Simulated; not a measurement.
**B2H4NClO: two torsions**

A grid of calculations on B2ClH4NO, SMILES BOB(N)Cl, to see where the energy is lowest and how it rises around there.

Program: an electronic-structure code. Level of theory: RKS r2SCAN-D4/def2-SVP. These are calculated values, not measurements.

## (1) Where the work starts

9 atoms, charge 0, spin multiplicity 1.

Atoms are counted from 1 here; the program's logs count them from 0.

Bond lengths: B1–O2 1.361 Å, B1–H6 1.220 Å, B1–H7 1.218 Å, O2–B3 1.389 Å, B3–N4 1.400 Å, B3–Cl5 1.786 Å, N4–H8 1.020 Å, N4–H9 1.018 Å. Angles: O2–B1–H6 120.5°, O2–B1–H7 116.9°, H6–B1–H7 122.6°, B1–O2–B3 131.6°, O2–B3–N4 119.2°, O2–B3–Cl5 120.8°, N4–B3–Cl5 120.0°, B3–N4–H8 121.7°, B3–N4–H9 122.9°, H8–N4–H9 115.3°.

As a file:

```xyz
9
charge 0, multiplicity 1
B     0.2574    1.7861   -0.5824
O     0.5611    0.5665   -0.0613
B    -0.1245   -0.6410   -0.0812
N     0.0558   -1.5472    0.9712
Cl   -1.1942   -1.0624   -1.4478
H    -0.8309    1.9878   -1.0945
H     1.1105    2.6511   -0.4928
H     0.6642   -1.3360    1.7621
H    -0.4108   -2.4511    1.0096
```

This geometry comes from a loose relaxation at PBE in a small basis, which is not shown.

## (2) The minimum at this level

input.yaml reads:

```yaml
crystal:
  periodic: [false, false, false]
  atoms:
    - { symbol: B, position_ang: [0.257435, 1.786075, -0.582364] }
    - { symbol: O, position_ang: [0.561071, 0.566489, -0.061303] }
    - { symbol: B, position_ang: [-0.124541, -0.641039, -0.081223] }
    - { symbol: "N", position_ang: [0.055754, -1.547177, 0.971218] }
    - { symbol: Cl, position_ang: [-1.194214, -1.062439, -1.447837] }
    - { symbol: H, position_ang: [-0.830851, 1.987796, -1.094495] }
    - { symbol: H, position_ang: [1.110481, 2.651113, -0.492781] }
    - { symbol: H, position_ang: [0.664162, -1.335952, 1.762085] }
    - { symbol: H, position_ang: [-0.410796, -2.451065, 1.0096] }
basis:
  gaussian: { orbitals: def2-SVP }
hamiltonian:
  xc: r2scan
  dispersion: d4
output:
  forces: true
relax:
  f_tol: 0.003
  max_steps: 120
```

Launch:

```bash
$ dft run input.yaml --threads 1 --pin off --max-ram 2560MiB --backend cpu --events-out ev --progress --plain --runs-dir out
```

Standard output (excerpt; [...] marks lines left out):

```text
Warning: RAYON_NUM_THREADS=1 ignored (pool sized by the plan → 1); use --threads N
[...]
Functional definition: r2SCAN
[...]
1050 factors; their error is unknown
[...]
mean field -17470.79429394 eV, -642.0398481726 hartree, gradient 1.7e-5 eV, S^2 0.000000; 0 other end points of the search recorded, 0 dependent functions left out
[...]
reference -17470.79430380 eV, -642.0398485351 hartree; 23, 23 occupied and 71, 71 virtual orbitals, 1050 factors
relax step   1: F+E_penalty+E_count = -17470.83754071 eV  Δ(F+E_penalty+E_count) = +0.000e0 eV  max|allowed force component| = 2.804e-1 eV/Å  Δτ_max = 0.0000 Å  (28 SCF iters, accepted)
[...]
relax step   4: F+E_penalty+E_count = -17470.84534638 eV  Δ(F+E_penalty+E_count) = +3.701e-5 eV  max|allowed force component| = 5.985e-2 eV/Å  Δτ_max = 0.0262 Å  (30 SCF iters, rejected (line search))
[...]
relax step   7: F+E_penalty+E_count = -17470.84587710 eV  Δ(F+E_penalty+E_count) = -4.949e-5 eV  max|allowed force component| = 2.861e-3 eV/Å  Δτ_max = 0.0160 Å  (30 SCF iters, accepted)
[...]
relax step  10: F+E_penalty+E_count = -17470.84591044 eV  Δ(F+E_penalty+E_count) = -5.564e-6 eV  max|allowed force component| = 5.571e-3 eV/Å  Δτ_max = 0.0048 Å  (23 SCF iters, accepted)
[...]
relax step  11: F+E_penalty+E_count = -17470.84591182 eV  Δ(F+E_penalty+E_count) = -1.381e-6 eV  max|allowed force component| = 3.053e-3 eV/Å  Δτ_max = 0.0013 Å  (23 SCF iters, accepted)
[...]
relax step  12: F+E_penalty+E_count = -17470.84591245 eV  Δ(F+E_penalty+E_count) = -6.290e-7 eV  max|allowed force component| = 8.545e-4 eV/Å  Δτ_max = 0.0008 Å  (19 SCF iters, accepted)
1050 factors; their error is unknown
[...]
mean field -17470.80262306 eV, -642.0401542621 hartree, gradient 6.1e-5 eV, S^2 0.000000; 1 other end points of the search recorded, 0 dependent functions left out
[...]
reference -17470.80263293 eV, -642.0401546248 hartree; 23, 23 occupied and 71, 71 virtual orbitals, 1050 factors
Total energy: -17470.84592232 eV, -642.0417454805 hartree
Atom 0 at     0.258150     1.781472    -0.587619 Å, force    -0.000327     0.000279    -0.000668 eV/Å
Atom 1 at     0.532361     0.576170    -0.030424 Å, force     0.000564     0.000201     0.000855 eV/Å
Atom 2 at    -0.135514    -0.629359    -0.061950 Å, force     0.000180    -0.000258    -0.000060 eV/Å
Atom 3 at     0.062967    -1.549255     0.966468 Å, force     0.000396     0.000566     0.000250 eV/Å
Atom 4 at    -1.222508    -1.038315    -1.415430 Å, force    -0.000623    -0.000186    -0.000646 eV/Å
Atom 5 at    -0.789406     1.967289    -1.164698 Å, force     0.000202     0.000189     0.000185 eV/Å
Atom 6 at     1.093616     2.646730    -0.463492 Å, force    -0.000220    -0.000303    -0.000029 eV/Å
Atom 7 at     0.679161    -1.348602     1.745057 Å, force     0.000020    -0.000246     0.000250 eV/Å
Atom 8 at    -0.390325    -2.452329     0.994988 Å, force    -0.000192    -0.000243    -0.000138 eV/Å
Dipole moment:     0.101643    -0.342412     0.453373 e Å
```

Run time: 57 s. Hardware: 1 thread of Arm Neoverse V2, shared host; peak memory 0.16 GiB.

The steps of the relaxation:

```csv
step,energy from step 1 (eV),largest force component (eV/Å)
1,0.0000,0.2804
2,-0.0073,0.1094
3,-0.0078,0.0668
4,-0.0078,0.0598
5,-0.0079,0.0497
6,-0.0083,0.0130
7,-0.0083,0.0029
8,-0.0084,0.0090
9,-0.0084,0.0109
10,-0.0084,0.0056
11,-0.0084,0.0031
12,-0.0084,0.0009
```

Bonds that changed most:

```csv
bond,before (Å),after (Å),change (Å)
O2–B3,1.389,1.379,-0.010
B1–H6,1.220,1.210,-0.009
B1–H7,1.218,1.209,-0.009
N4–H9,1.018,1.011,-0.007
N4–H8,1.020,1.013,-0.007
B3–N4,1.400,1.394,-0.006
B1–O2,1.361,1.356,-0.005
B3–Cl5,1.786,1.783,-0.002
```

## (3) Plan of the scan

- dihedral O2–B3–N4–H8: 18 values from −180 to 160 °, periodic
- dihedral B1–O2–B3–N4: 18 values from −180 to 160 °, periodic

Nothing else is relaxed (all other coordinates rigid). Energies count from the relaxed molecule at the same level. Points are written as (first, second).

Of the runs on the grid, 3 are shown in the steps below; the others differ only in the two coordinates.

## (4) The run at (100°, 120°)

input.yaml reads:

```yaml
crystal:
  periodic: [false, false, false]
  atoms:
    - { symbol: B, position_ang: [0.25815, 1.781472, -0.587619] }
    - { symbol: O, position_ang: [0.532361, 0.57617, -0.030424] }
    - { symbol: B, position_ang: [-0.135514, -0.629359, -0.06195] }
    - { symbol: "N", position_ang: [0.501437, -1.751479, -0.589572] }
    - { symbol: Cl, position_ang: [-1.811553, -0.762928, 0.532831] }
    - { symbol: H, position_ang: [-0.789406, 1.967289, -1.164698] }
    - { symbol: H, position_ang: [1.093616, 2.64673, -0.463492] }
    - { symbol: H, position_ang: [0.926603, -2.449573, 0.008806] }
    - { symbol: H, position_ang: [0.572329, -1.93096, -1.581838] }
basis:
  gaussian: { orbitals: def2-SVP }
hamiltonian:
  xc: r2scan
  dispersion: d4
output:
  forces: true
```

Launch:

```bash
$ dft run input.yaml --threads 1 --pin off --max-ram 2560MiB --backend cpu --events-out ev --progress --plain --runs-dir out
```

Standard output (excerpt; [...] marks lines left out):

```text
Warning: RAYON_NUM_THREADS=1 ignored (pool sized by the plan → 1); use --threads N
[...]
Functional definition: r2SCAN
[...]
1050 factors; their error is unknown
[...]
mean field -17469.73278680 eV, -642.0008385046 hartree, gradient 1.4e-5 eV, S^2 0.000000; 0 other end points of the search recorded, 0 dependent functions left out
[...]
reference -17469.73279661 eV, -642.0008388653 hartree; 23, 23 occupied and 71, 71 virtual orbitals, 1050 factors
Total energy: -17469.77621184 eV, -642.0024343456 hartree
Atom 0 at     0.258150     1.781472    -0.587619 Å, force     0.062950     0.144421     0.321559 eV/Å
Atom 1 at     0.532361     0.576170    -0.030424 Å, force    -0.615533     0.180632    -0.188866 eV/Å
Atom 2 at    -0.135514    -0.629359    -0.061950 Å, force    -0.160812     0.689363     0.113686 eV/Å
Atom 3 at     0.501437    -1.751479    -0.589572 Å, force     0.710916    -1.213765    -0.284587 eV/Å
Atom 4 at    -1.811553    -0.762928     0.532831 Å, force     0.015773     0.395781     0.313826 eV/Å
Atom 5 at    -0.789406     1.967289    -1.164698 Å, force     0.015205    -0.074920    -0.116688 eV/Å
Atom 6 at     1.093616     2.646730    -0.463492 Å, force    -0.035727     0.010267    -0.004835 eV/Å
Atom 7 at     0.926603    -2.449573     0.008806 Å, force    -0.238264    -0.177535    -0.183722 eV/Å
Atom 8 at     0.572329    -1.930960    -1.581838 Å, force     0.245492     0.045755     0.029627 eV/Å
Dipole moment:     0.236260    -0.343793    -0.184936 e Å
```

Wall time 4.8 s (1 thread of Arm Neoverse V2, shared host); peak memory 0.13 GiB.

Energy on the map's scale: 103 kJ/mol.

## (5) Point (0°, −160°)

input.yaml reads:

```yaml
crystal:
  periodic: [false, false, false]
  atoms:
    - { symbol: B, position_ang: [0.25815, 1.781472, -0.587619] }
    - { symbol: O, position_ang: [0.532361, 0.57617, -0.030424] }
    - { symbol: B, position_ang: [-0.135514, -0.629359, -0.06195] }
    - { symbol: "N", position_ang: [0.130066, -1.585146, 0.917429] }
    - { symbol: Cl, position_ang: [-1.308208, -0.9924, -1.355666] }
    - { symbol: H, position_ang: [-0.789406, 1.967289, -1.164698] }
    - { symbol: H, position_ang: [1.093616, 2.64673, -0.463492] }
    - { symbol: H, position_ang: [0.804026, -1.41533, 1.654382] }
    - { symbol: H, position_ang: [-0.328171, -2.485611, 0.949226] }
basis:
  gaussian: { orbitals: def2-SVP }
hamiltonian:
  xc: r2scan
  dispersion: d4
output:
  forces: true
```

Launch:

```bash
$ dft run input.yaml --threads 1 --pin off --max-ram 2560MiB --backend cpu --events-out ev --progress --plain --runs-dir out
```

Standard output (excerpt; [...] marks lines left out):

```text
Warning: RAYON_NUM_THREADS=1 ignored (pool sized by the plan → 1); use --threads N
[...]
Functional definition: r2SCAN
[...]
1050 factors; their error is unknown
[...]
mean field -17470.80218820 eV, -642.0401382813 hartree, gradient 3.5e-5 eV, S^2 0.000000; 0 other end points of the search recorded, 0 dependent functions left out
[...]
reference -17470.80219807 eV, -642.0401386439 hartree; 23, 23 occupied and 71, 71 virtual orbitals, 1050 factors
Total energy: -17470.84548042 eV, -642.0417292410 hartree
Atom 0 at     0.258150     1.781472    -0.587619 Å, force    -0.017415     0.014666     0.001661 eV/Å
Atom 1 at     0.532361     0.576170    -0.030424 Å, force     0.028068    -0.013476     0.005438 eV/Å
Atom 2 at    -0.135514    -0.629359    -0.061950 Å, force    -0.005922    -0.000078    -0.012198 eV/Å
Atom 3 at     0.130066    -1.585146     0.917429 Å, force    -0.000701     0.008898    -0.000048 eV/Å
Atom 4 at    -1.308208    -0.992400    -1.355666 Å, force    -0.013908    -0.013291     0.003204 eV/Å
Atom 5 at    -0.789406     1.967289    -1.164698 Å, force     0.007390     0.002822     0.000389 eV/Å
Atom 6 at     1.093616     2.646730    -0.463492 Å, force     0.003098    -0.001297     0.000955 eV/Å
Atom 7 at     0.804026    -1.415330     1.654382 Å, force    -0.008935     0.006654     0.008582 eV/Å
Atom 8 at    -0.328171    -2.485611     0.949226 Å, force     0.008325    -0.004899    -0.007982 eV/Å
Dipole moment:     0.132018    -0.358858     0.431923 e Å
```

Wall time 4.2 s (1 thread of Arm Neoverse V2, shared host); peak memory 0.13 GiB.

Energy on the map's scale: 0.04 kJ/mol.

## (6) Point (100°, 60°)

input.yaml reads:

```yaml
crystal:
  periodic: [false, false, false]
  atoms:
    - { symbol: B, position_ang: [0.25815, 1.781472, -0.587619] }
    - { symbol: O, position_ang: [0.532361, 0.57617, -0.030424] }
    - { symbol: B, position_ang: [-0.135514, -0.629359, -0.06195] }
    - { symbol: "N", position_ang: [-0.360285, -1.255844, -1.286793] }
    - { symbol: Cl, position_ang: [-0.742139, -1.379072, 1.438266] }
    - { symbol: H, position_ang: [-0.789406, 1.967289, -1.164698] }
    - { symbol: H, position_ang: [1.093616, 2.64673, -0.463492] }
    - { symbol: H, position_ang: [0.22463, -2.018419, -1.606971] }
    - { symbol: H, position_ang: [-1.107966, -0.991386, -1.913582] }
basis:
  gaussian: { orbitals: def2-SVP }
hamiltonian:
  xc: r2scan
  dispersion: d4
output:
  forces: true
```

Launch:

```bash
$ dft run input.yaml --threads 1 --pin off --max-ram 2560MiB --backend cpu --events-out ev --progress --plain --runs-dir out
```

Standard output (excerpt; [...] marks lines left out):

```text
Warning: RAYON_NUM_THREADS=1 ignored (pool sized by the plan → 1); use --threads N
[...]
Functional definition: r2SCAN
[...]
1050 factors; their error is unknown
[...]
mean field -17469.71949427 eV, -642.0003500134 hartree, gradient 1.2e-5 eV, S^2 0.000000; 0 other end points of the search recorded, 0 dependent functions left out
[...]
reference -17469.71950407 eV, -642.0003503733 hartree; 23, 23 occupied and 71, 71 virtual orbitals, 1050 factors
Total energy: -17469.76297098 eV, -642.0019477530 hartree
Atom 0 at     0.258150     1.781472    -0.587619 Å, force     0.321932    -0.100788     0.219653 eV/Å
Atom 1 at     0.532361     0.576170    -0.030424 Å, force    -0.556476     0.164361     0.688383 eV/Å
Atom 2 at    -0.135514    -0.629359    -0.061950 Å, force     0.131273     0.614115     0.330760 eV/Å
Atom 3 at    -0.360285    -1.255844    -1.286793 Å, force    -0.000182    -0.902228    -1.265855 eV/Å
Atom 4 at    -0.742139    -1.379072     1.438266 Å, force     0.397647     0.316787     0.245499 eV/Å
Atom 5 at    -0.789406     1.967289    -1.164698 Å, force    -0.069143    -0.022910    -0.008851 eV/Å
Atom 6 at     1.093616     2.646730    -0.463492 Å, force    -0.034043    -0.002366    -0.073754 eV/Å
Atom 7 at     0.224630    -2.018419    -1.606971 Å, force    -0.342808    -0.165461     0.014588 eV/Å
Atom 8 at    -1.107966    -0.991386    -1.913582 Å, force     0.151799     0.098491    -0.150423 eV/Å
Dipole moment:    -0.053523    -0.175133    -0.439650 e Å
```

Run time: 4.4 s. Hardware: 1 thread of Arm Neoverse V2, shared host; peak memory 0.13 GiB.

On the map this point reads 104 kJ/mol.

## (7) Energy over the grid

324 points were computed. Energies in kJ/mol, from the relaxed molecule at the same level; the table lists every other line.

```tsv
dihedral B1–O2–B3–N4 (°) ↓, dihedral O2–B3–N4–H8 (°) →	−180	−140	−100	−60	−20	20	60	100	140
140	2	39	102	76	12	11	75	103	41
100	5	43	104	77	15	15	78	104	42
60	6	44	105	78	16	16	79	104	43
20	8	45	106	81	18	18	80	107	46
−20	9	46	108	83	20	18	81	109	48
−60	7	42	106	83	19	15	77	108	47
−100	5	39	102	80	16	13	74	105	45
−140	1	37	99	75	12	10	72	101	40
−180	1	38	102	76	12	10	74	103	40
```

On the same grid, largest force on an atom (eV/Å):

| dihedral B1–O2–B3–N4 (°) ↓, dihedral O2–B3–N4–H8 (°) → | −180 | −140 | −100 | −60 | −20 | 20 | 60 | 100 | 140 |
| --- | --- | --- | --- | --- | --- | --- | --- | --- | --- |
| 140 | 0.32 | 0.62 | 1.41 | 0.98 | 0.38 | 0.35 | 1.03 | 1.41 | 0.62 |
| 100 | 0.37 | 0.64 | 1.49 | 1.00 | 0.47 | 0.37 | 1.12 | 1.46 | 0.72 |
| 60 | 0.42 | 0.70 | 1.57 | 1.07 | 0.51 | 0.40 | 1.18 | 1.55 | 0.78 |
| 20 | 0.57 | 0.88 | 1.64 | 1.17 | 0.54 | 0.60 | 1.21 | 1.65 | 0.82 |
| −20 | 0.62 | 1.00 | 1.63 | 1.22 | 0.62 | 0.77 | 1.19 | 1.66 | 0.86 |
| −60 | 0.50 | 0.99 | 1.54 | 1.21 | 0.51 | 0.72 | 1.15 | 1.60 | 0.74 |
| −100 | 0.38 | 0.89 | 1.45 | 1.16 | 0.40 | 0.60 | 1.07 | 1.52 | 0.69 |
| −140 | 0.32 | 0.60 | 1.39 | 1.08 | 0.37 | 0.33 | 0.95 | 1.44 | 0.62 |
| −180 | 0.29 | 0.62 | 1.37 | 0.99 | 0.36 | 0.35 | 0.96 | 1.40 | 0.62 |

On the same grid, dipole moment (D):

```csv
"dihedral B1–O2–B3–N4 (°) ↓, dihedral O2–B3–N4–H8 (°) →",−180,−140,−100,−60,−20,20,60,100,140
140,2.80,2.67,2.17,2.32,2.73,2.78,2.44,2.11,2.56
100,2.83,2.71,2.28,2.44,2.78,2.82,2.51,2.25,2.64
60,2.85,2.73,2.31,2.47,2.80,2.84,2.54,2.29,2.67
20,2.82,2.75,2.38,2.51,2.77,2.83,2.59,2.35,2.67
−20,2.81,2.68,2.36,2.57,2.81,2.77,2.53,2.37,2.73
−60,2.85,2.67,2.29,2.52,2.83,2.79,2.48,2.30,2.72
−100,2.83,2.65,2.25,2.48,2.81,2.78,2.45,2.25,2.69
−140,2.78,2.56,2.11,2.41,2.76,2.72,2.33,2.15,2.64
−180,2.76,2.57,2.03,2.30,2.72,2.72,2.32,2.02,2.56
```

Energy (kJ/mol) at eleven even steps along the easiest path on the interpolated surface, from its minimum near (0°, −160°): 0, 2, 6, 7, 9, 7, 6, 5, 2, 1, 0.

## (8) What came out

| quantity | value |
| --- | --- |
| lowest point | (0°, −160°), 0.04 kJ/mol |
| highest computed point | (100°, −20°), 109 kJ/mol above the lowest |
| largest force on an atom (eV/Å) | 0.03 at (0°, −160°) to 1.66 at (100°, 0°); 0.03 at the lowest point |
| dipole moment (D) | 2.02 at (100°, −180°) to 2.86 at (0°, 60°); 2.77 at the lowest point |
| time for the whole task | 26 min on 1 thread, shared host |

The lowest computed point is at (0°, −160°), 0.04 kJ/mol from the relaxed molecule at the same level; the map holds 2 wells of about this depth. No other kind of well shows on this grid. The highest computed point, (100°, −20°), lies 109 kJ/mol above the lowest. On the interpolated surface the easiest way out of the lowest well to its copy in the next cell or period passes a barrier of about 9.3 kJ/mol. Round the minimum the two coordinates are nearly uncoupled.
